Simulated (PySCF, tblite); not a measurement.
# C5H12AlP: geometry, infrared bands and NMR shifts

Wanted: the infrared bands and NMR shifts of C5H12AlP (`C=C[P+](C)([AlH3-])C=C`), by calculation.

Computed with tblite 0.8.0 and PySCF 2.14.0, with density-fitted response routines of our own, on a single molecule in the gas phase. Atoms count from 0, in the outputs and in this text.

## (1) The starting structure

19 atoms, charge 0, multiplicity 1; geometry from: force field or distance geometry start.

Bonds of the start (Å): C0–C1 1.35, C1–P2 1.78, P2–C3 1.81, P2–Al4 2.29, P2–C5 1.80, C5–C6 1.33, C0–H7 1.08, C0–H8 1.08, C1–H9 1.08, C3–H10 1.10, C3–H11 1.11, C3–H12 1.12, Al4–H13 1.61, Al4–H14 1.60, Al4–H15 1.60, C5–H16 1.08, C6–H17 1.09, C6–H18 1.09.

## (2) Optimising the geometry with GFN2-xTB

What the job is given:

```
{"job": {"kind": "relax", "xc": "GFN2-xTB", "basis": "xTB"}, "charge": 0, "multiplicity": 1}
C      2.006900    -0.256200     1.820000
C      1.244900     0.597200     1.103100
P      0.064900    -0.015400    -0.078500
C      0.911200    -0.932600    -1.393100
Al    -1.028700     1.761400    -1.031100
C     -1.139900    -1.081600     0.726800
C     -1.868000    -0.636300     1.747500
H      1.908600    -1.322100     1.695200
H      2.720000     0.124800     2.541800
H      1.355000     1.660900     1.265200
H      1.649900    -0.283400    -1.884500
H      0.169800    -1.299800    -2.130100
H      1.428800    -1.810000    -0.928400
H     -1.255600     1.464400    -2.592600
H     -2.438600     1.982700    -0.313100
H     -0.139400     3.078800    -0.859500
H     -1.250900    -2.099300     0.386400
H     -2.583800    -1.305500     2.232300
H     -1.764700     0.381400     2.120700
```

Launch:

```console
$ OMP_NUM_THREADS=1 python probes_run.py task.json out
```

One launch serves the whole session: the jobs run in the order shown.

What it wrote:

```text
step      E/eV     max force
  0    -553.01229    3.196
  1    -553.23504    2.441
  2    -553.45908    1.226
  3    -553.57428    0.718
  4    -553.62255    0.361
  5    -553.63735    0.271
  6    -553.64725    0.221
  7    -553.65671    0.221
  8    -553.66185    0.190
  9    -553.66466    0.161
 10    -553.66746    0.155
 11    -553.67227    0.170
 12    -553.67634    0.186
 13    -553.67948    0.134
 14    -553.68161    0.113
 15    -553.68357    0.103
 16    -553.68555    0.116
 17    -553.68766    0.128
 18    -553.69002    0.124
 19    -553.69285    0.119
 20    -553.69587    0.127
 21    -553.69816    0.127
 22    -553.69956    0.107
 23    -553.70057    0.082
 24    -553.70158    0.086
 25    -553.70301    0.123
 26    -553.70462    0.120
 27    -553.70581    0.085
 28    -553.70642    0.072
 29    -553.70682    0.049
 30    -553.70726    0.048
 31    -553.70767    0.042
 32    -553.70795    0.040
 33    -553.70815    0.039
 34    -553.70835    0.042
 35    -553.70860    0.038
 36    -553.70885    0.039
 37    -553.70903    0.045
 38    -553.70917    0.040
 39    -553.70933    0.031
 40    -553.70953    0.046
 41    -553.70975    0.047
 42    -553.70996    0.037
 43    -553.71017    0.044
 44    -553.71047    0.052
 45    -553.71094    0.080
 46    -553.71160    0.105
 47    -553.71234    0.092
 48    -553.71298    0.055
 49    -553.71351    0.061
 50    -553.71405    0.069
 51    -553.71483    0.104
 52    -553.71590    0.103
 53    -553.71709    0.097
 54    -553.71817    0.076
 55    -553.71926    0.090
 56    -553.72057    0.137
 57    -553.72171    0.148
 58    -553.72312    0.132
 59    -553.72447    0.080
 60    -553.72619    0.082
 61    -553.72711    0.086
 62    -553.72974    0.135
 63    -553.73230    0.132
 64    -553.73336    0.140
 65    -553.73521    0.098
 66    -553.73654    0.086
 67    -553.73870    0.113
 68    -553.73992    0.103
 69    -553.74160    0.121
 70    -553.74358    0.125
 71    -553.74591    0.146
 72    -553.74791    0.143
 73    -553.74925    0.109
 74    -553.74884    0.186
 75    -553.75060    0.058
 76    -553.75109    0.057
 77    -553.75237    0.095
 78    -553.75346    0.113
 79    -553.75556    0.143
 80    -553.75825    0.188
 81    -553.76055    0.344
 82    -553.76489    0.162
 83    -553.76824    0.145
 84    -553.77257    0.200
 85    -553.77456    0.143
 86    -553.77719    0.099
 87    -553.78034    0.214
 88    -553.78173    0.168
 89    -553.78368    0.106
 90    -553.78684    0.124
 91    -553.78845    0.102
 92    -553.79011    0.080
 93    -553.79128    0.129
 94    -553.79222    0.095
 95    -553.79319    0.077
 96    -553.79431    0.103
 97    -553.79510    0.075
 98    -553.79612    0.072
 99    -553.79694    0.060
100    -553.79756    0.064
101    -553.79803    0.065
102    -553.79854    0.052
103    -553.79910    0.062
104    -553.79977    0.089
105    -553.80054    0.093
106    -553.80143    0.084
107    -553.80238    0.069
108    -553.80349    0.081
109    -553.80479    0.095
110    -553.80620    0.096
111    -553.80673    0.145
112    -553.80830    0.072
113    -553.80894    0.042
114    -553.80939    0.041
115    -553.80965    0.032
116    -553.81011    0.046
117    -553.81043    0.040
118    -553.81064    0.026
119    -553.81075    0.022
120    -553.81085    0.017
121    -553.81096    0.020
122    -553.81104    0.023
123    -553.81112    0.018
124    -553.81121    0.020
125    -553.81133    0.021
126    -553.81148    0.025
127    -553.81166    0.032
128    -553.81183    0.033
129    -553.81201    0.027
130    -553.81214    0.026
131    -553.81225    0.030
132    -553.81234    0.028
133    -553.81244    0.035
134    -553.81255    0.030
135    -553.81265    0.025
136    -553.81275    0.027
137    -553.81289    0.038
138    -553.81305    0.045
139    -553.81319    0.041
140    -553.81329    0.029
141    -553.81339    0.024
142    -553.81353    0.031
143    -553.81376    0.037
144    -553.81407    0.048
145    -553.81442    0.041
146    -553.81479    0.046
147    -553.81508    0.046
148    -553.81529    0.052
149    -553.81550    0.039
150    -553.81571    0.031
151    -553.81603    0.042
152    -553.81621    0.050
153    -553.81651    0.063
154    -553.81700    0.058
155    -553.81737    0.038
156    -553.81786    0.054
157    -553.81825    0.077
158    -553.81864    0.080
159    -553.81909    0.043
160    -553.81955    0.041
161    -553.81990    0.044
162    -553.82020    0.033
163    -553.82043    0.035
164    -553.82070    0.042
165    -553.82105    0.060
166    -553.82146    0.086
167    -553.82207    0.083
168    -553.82261    0.137
169    -553.82320    0.054
170    -553.82371    0.056
171    -553.82439    0.072
172    -553.82530    0.099
173    -553.82626    0.100
174    -553.82669    0.172
175    -553.82777    0.077
176    -553.82835    0.053
177    -553.82927    0.145
178    -553.82983    0.084
179    -553.83046    0.043
180    -553.83074    0.040
181    -553.83103    0.088
182    -553.83135    0.051
183    -553.83171    0.048
184    -553.83203    0.057
185    -553.83229    0.047
186    -553.83271    0.044
187    -553.83312    0.038
188    -553.83336    0.038
189    -553.83358    0.039
190    -553.83384    0.043
191    -553.83414    0.055
192    -553.83442    0.054
193    -553.83464    0.044
194    -553.83480    0.032
195    -553.83489    0.022
196    -553.83501    0.026
197    -553.83510    0.032
198    -553.83519    0.031
199    -553.83530    0.037
200    -553.83548    0.042
201    -553.83574    0.052
202    -553.83606    0.040
203    -553.83638    0.051
204    -553.83672    0.056
205    -553.83715    0.062
206    -553.83766    0.077
207    -553.83814    0.066
208    -553.83862    0.046
209    -553.83928    0.055
210    -553.84037    0.079
211    -553.84211    0.124
212    -553.84433    0.130
213    -553.84676    0.155
214    -553.84915    0.101
215    -553.85092    0.114
216    -553.85210    0.071
217    -553.85310    0.084
218    -553.85387    0.085
219    -553.85431    0.048
220    -553.85486    0.049
221    -553.85512    0.047
222    -553.85538    0.034
223    -553.85559    0.031
224    -553.85581    0.045
225    -553.85609    0.074
226    -553.85648    0.084
227    -553.85703    0.078
228    -553.85775    0.066
229    -553.85860    0.088
230    -553.85961    0.092
231    -553.86084    0.122
232    -553.86208    0.118
233    -553.86310    0.071
234    -553.86381    0.107
235    -553.86439    0.072
236    -553.86493    0.048
237    -553.86520    0.025
238    -553.86537    0.023
239    -553.86549    0.023
240    -553.86563    0.029
241    -553.86577    0.038
242    -553.86593    0.043
243    -553.86611    0.048
244    -553.86638    0.049
245    -553.86683    0.063
246    -553.86744    0.061
247    -553.86809    0.057
248    -553.86866    0.064
249    -553.86919    0.052
250    -553.86969    0.041
251    -553.87011    0.039
252    -553.86959    0.144
253    -553.87056    0.032
254    -553.87069    0.025
255    -553.87100    0.023
256    -553.87105    0.012
257    -553.87111    0.013
258    -553.87113    0.014
259    -553.87117    0.016
260    -553.87120    0.015
261    -553.87123    0.009
```

Relaxation path: (not every step is listed)

```tsv
step	energy from step 0 (eV)	largest force (eV/Å)
0	0.0000	3.1963
1	-0.2228	2.4413
2	-0.4468	1.2260
3	-0.5620	0.7178
4	-0.6103	0.3609
5	-0.6251	0.2708
6	-0.6350	0.2209
7	-0.6444	0.2213
8	-0.6496	0.1896
32	-0.6957	0.0397
56	-0.7083	0.1370
80	-0.7460	0.1881
104	-0.7875	0.0885
128	-0.7995	0.0327
152	-0.8039	0.0500
176	-0.8161	0.0529
200	-0.8232	0.0415
224	-0.8435	0.0453
248	-0.8564	0.0636
256	-0.8588	0.0119
257	-0.8588	0.0134
258	-0.8588	0.0144
259	-0.8589	0.0155
260	-0.8589	0.0152
261	-0.8589	0.0092
```

Distances of close pairs at the start and the end, largest changes first:

```tsv
bond	before (Å)	after (Å)	change (Å)
P2–Al4	2.294	2.487	+0.193
C1–P2	1.779	1.812	+0.033
C3–H12	1.120	1.089	-0.030
Al4–H15	1.599	1.569	-0.030
Al4–H14	1.598	1.571	-0.027
C0–C1	1.350	1.324	-0.026
Al4–H13	1.606	1.580	-0.025
P2–C3	1.813	1.833	+0.020
```

The final coordinates are the input of the step that follows.

## (3) Infrared spectrum with GFN2-xTB

What the job is given:

```
{"job": {"kind": "ir", "xc": "GFN2-xTB", "basis": "xTB"}, "charge": 0, "multiplicity": 1}
C      1.834379     0.003920     2.295997
C      1.788358     0.209768     0.988760
P      0.261550     0.201716     0.013700
C      0.816570    -0.698139    -1.483548
Al    -1.348156     1.870852    -0.885355
C     -0.728629    -1.055115     0.854541
C     -1.992055    -0.809081     1.161740
H      0.946744    -0.231754     2.860862
H      2.755637     0.063016     2.852976
H      2.678945     0.475445     0.430863
H      1.607747    -0.126858    -1.967470
H     -0.033272    -0.764943    -2.162561
H      1.177265    -1.695918    -1.236202
H     -2.212274     0.764536    -1.610971
H     -1.916819     2.508601     0.432681
H     -0.341330     2.681577    -1.774303
H     -0.247026    -2.000562     1.083808
H     -2.621423    -1.535308     1.652899
H     -2.436016     0.147498     0.919881
```

What it wrote:

```text
mode    cm-1     km/mol
  1      30.8      1.30
  2      60.8      0.19
  3      88.7      0.23
  4      89.9      0.25
  5     146.4      0.13
  6     156.9      0.08
  7     184.3      0.03
  8     196.7      0.35
  9     217.7      0.13
 10     275.5      0.11
 11     332.0      0.87
 12     380.6      0.58
 13     391.0      5.20
 14     397.6      5.13
 15     543.1     20.92
 16     558.5     24.68
 17     693.1      6.41
 18     729.5    293.33
 19     732.6    546.78
 20     753.5     69.89
 21     757.9    295.16
 22     771.3    253.50
 23     868.2     45.94
 24     873.4     13.54
 25     895.7     13.91
 26     910.1     10.50
 27     990.1     34.12
 28     991.0      0.92
 29    1001.6     11.95
 30    1004.0     10.78
 31    1219.2      6.26
 32    1232.7      8.27
 33    1303.0      4.71
 34    1372.1      5.37
 35    1391.5      1.12
 36    1420.1      4.25
 37    1430.8      6.53
 38    1620.9    275.04
 39    1649.2      2.86
 40    1654.7     37.92
 41    1659.1    194.31
 42    1678.5    365.11
 43    2988.0      0.87
 44    2995.0      5.05
 45    2995.7     11.85
 46    3001.0     12.77
 47    3022.5     14.61
 48    3043.3      3.52
 49    3087.4     10.13
 50    3095.3     30.75
 51    3112.2     26.56
```

Which atoms move in the most intense modes:

```tsv
cm⁻¹	km/mol	atoms
730	293.3	P2 18 %, C5 13 %, H13 13 %, H14 13 %
733	546.8	H13 23 %, H15 16 %, H14 16 %
754	69.9	H15 30 %, H13 18 %, P2 17 %, C3 13 %
758	295.2	H14 49 %, H15 18 %
771	253.5	H13 41 %, C3 14 %, P2 14 %, H15 10 %
1621	275.0	H13 96 %
1659	194.3	H14 71 %
1678	365.1	H15 89 %
```

## (4) NMR shieldings: PBE0/pcSseg-1

Settings changed since step 3:

```diff
@@ -1,2 +1,2 @@
-{"job": {"kind": "ir", "xc": "GFN2-xTB", "basis": "xTB"}, "charge": 0, "multiplicity": 1}
+{"job": {"kind": "nmr", "xc": "PBE0", "basis": "pcSseg-1"}, "charge": 0, "multiplicity": 1}
 C      1.834379     0.003920     2.295997
```

With the program's defaults for keys left out, this is: GIAO PBE0/pcSseg-1 NMR shielding, non-relativistic, gas phase.

What it wrote:

```text
coarse grid: 16120 points
cycle   1  E = -780.8417946828  dE =  4.778e-01  |g| = 4.015e-01  |ddm| = 3.842e+00
cycle   2  E = -780.8492665458  dE = -7.472e-03  |g| = 3.840e-01  |ddm| = 7.107e-01
cycle   3  E = -780.8855814482  dE = -3.631e-02  |g| = 5.324e-02  |ddm| = 3.540e-01
cycle   4  E = -780.8861386967  dE = -5.572e-04  |g| = 3.360e-02  |ddm| = 8.510e-02
cycle   5  E = -780.8864238368  dE = -2.851e-04  |g| = 7.102e-03  |ddm| = 3.196e-02
cycle   6  E = -780.8864380593  dE = -1.422e-05  |g| = 1.764e-03  |ddm| = 1.041e-02
cycle   7  E = -780.8864388085  dE = -7.492e-07  |g| = 6.025e-04  |ddm| = 2.505e-03
final grid: 144320 points
cycle   8  E = -780.9299175483  dE = -3.163e-05  |g| = 8.118e-03  |ddm| = 3.320e-02
cycle   9  E = -780.9299151571  dE =  2.391e-06  |g| = 8.737e-03  |ddm| = 1.286e-02
cycle  10  E = -780.9299344884  dE = -1.933e-05  |g| = 5.340e-04  |ddm| = 6.960e-03
cycle  11  E = -780.9299345520  dE = -6.360e-08  |g| = 2.354e-04  |ddm| = 7.825e-04
cycle  12  E = -780.9299345652  dE = -1.317e-08  |g| = 8.556e-05  |ddm| = 2.846e-04
cycle  13  E = -780.9299345671  dE = -1.892e-09  |g| = 1.451e-05  |ddm| = 9.627e-05
cycle  14  E = -780.9299345671  dE = -5.684e-11  |g| = 5.636e-06  |ddm| = 2.342e-05
converged SCF energy = -780.9299345671

GIAO shielding tensors (ppm)
atom      isotropic    diamagn.    paramagn.     s11        s22        s33       span
  0 C       47.888     254.624    -206.736    -72.794     45.805    170.654    243.448
  1 C       46.229     264.761    -218.532    -65.454     50.331    153.809    219.262
  2 P      360.458     971.471    -611.014    312.999    351.043    417.330    104.331
  3 C      171.927     255.534     -83.608    158.629    170.241    186.909     28.280
  4 Al     442.526     795.942    -353.417    427.886    436.496    463.194     35.308
  5 C       47.131     265.134    -218.003    -62.245     51.826    151.813    214.058
  6 C       34.273     256.893    -222.620    -92.851     32.521    163.148    255.999
  7 H       25.664      32.507      -6.843     21.625     24.384     30.983      9.358
  8 H       25.263      28.193      -2.930     22.177     24.565     29.045      6.868
  9 H       25.346      32.400      -7.054     23.401     24.189     28.449      5.048
 10 H       30.280      31.944      -1.664     26.359     27.268     37.214     10.854
 11 H       29.964      32.016      -2.052     24.880     28.670     36.343     11.464
 12 H       30.303      32.259      -1.956     25.793     28.094     37.022     11.229
 13 H       27.656      30.355      -2.699     24.882     26.947     31.138      6.256
 14 H       27.659      29.604      -1.945     24.599     26.354     32.025      7.426
 15 H       27.769      29.442      -1.673     24.556     26.743     32.009      7.452
 16 H       25.487      34.171      -8.685     23.589     24.743     28.128      4.539
 17 H       24.900      29.583      -4.683     21.731     24.531     28.439      6.708
 18 H       24.272      32.892      -8.621     20.909     22.767     29.139      8.230
```

Wall time 38 s (1 thread of Arm Neoverse V1, shared host); peak memory 0.9 GiB.

Shifts follow as δ = σ(reference) − σ, with reference shieldings (ppm) from runs at the same level and on the same kind of geometry: ¹H TMS 31.72, ¹³C TMS 186.9, ³¹P H3PO4 318.4, ²⁷Al AlH4- 490.0. The references are single molecules in the gas phase, so shifts against H2O, NH3, PH3, H3PO4 or CFCl3 are not on the usual liquid scales and can be off by tens of ppm. Shifts against hydride references such as AlH4− lie on their own scale. Atoms listed in one row are averaged.

```tsv
atoms	environment	σ (ppm)	δ (ppm)
C0, C6	terminal =CH2 carbon	41.1	145.8
C1, C5	alkene CH	46.7	140.2
C3	methyl carbon bonded to P	171.9	15.0
H7, H18	hydrogen on a terminal =CH2 carbon	24.97	6.75
H8, H17	hydrogen on a terminal =CH2 carbon	25.08	6.64
H9, H16	hydrogen on an alkene CH	25.42	6.30
H13, H14, H15	hydrogen on an aluminium bonded to P	27.69	4.02
H10, H11, H12	hydrogen on a methyl carbon bonded to P	30.18	1.53
P2	phosphorus bonded to 3 C, Al	360.5	-42.1
Al4	aluminium bonded to P, 3 H	442.5	47.4
```

Charges from the same density, by scheme (e):

```tsv
atoms	Mulliken	IAO	Hirshfeld	ESP fit
C0, C6	-0.10	-0.26	-0.06	-0.34
C1, C5	-0.41	-0.35	-0.08	-0.18
P2	0.26	0.76	0.29	0.29
C3	-0.43	-0.61	-0.15	-0.59
Al4	0.62	0.26	0.24	0.63
```

Mayer bond orders: C0–C1 1.97, C1–P2 0.93, P2–C3 1.01, P2–Al4 0.36, P2–C5 0.96, C5–C6 1.95.

## (5) Results

```
                                                               quantity                             value
                              strongest single infrared mode (GFN2-xTB)              733 cm⁻¹, 547 km/mol
                                           zero-point energy (GFN2-xTB)                     87.2 kcal/mol
¹³C shifts against TMS (PBE0/pcSseg-1, means over atoms taken as alike)            145.8, 140.2, 15.0 ppm
 ¹H shifts against TMS (PBE0/pcSseg-1, means over atoms taken as alike)  6.75, 6.64, 6.30, 4.02, 1.53 ppm
                               ³¹P shifts against H3PO4 (PBE0/pcSseg-1)                         -42.1 ppm
                              ²⁷Al shifts against AlH4- (PBE0/pcSseg-1)                          47.4 ppm
```

What this shows: Over 261 steps the energy fell by 0.859 eV; of the close pairs, P2–Al4 changed most, 2.294 to 2.487 Å. No mode is imaginary among the 51: a minimum at this level. GFN2-xTB is a fitted tight-binding method: band positions and strengths are rough. Its intensities can rank the bands wrongly. The most deshielded carbon is C0, C6 (mean) (terminal =CH2 carbon), at 145.8 ppm: an sp2 carbon of a C=C bond. At PBE0/pcSseg-1: The widest tensor belongs to C0, C6: span 250 ppm, with a paramagnetic part of -215 ppm.
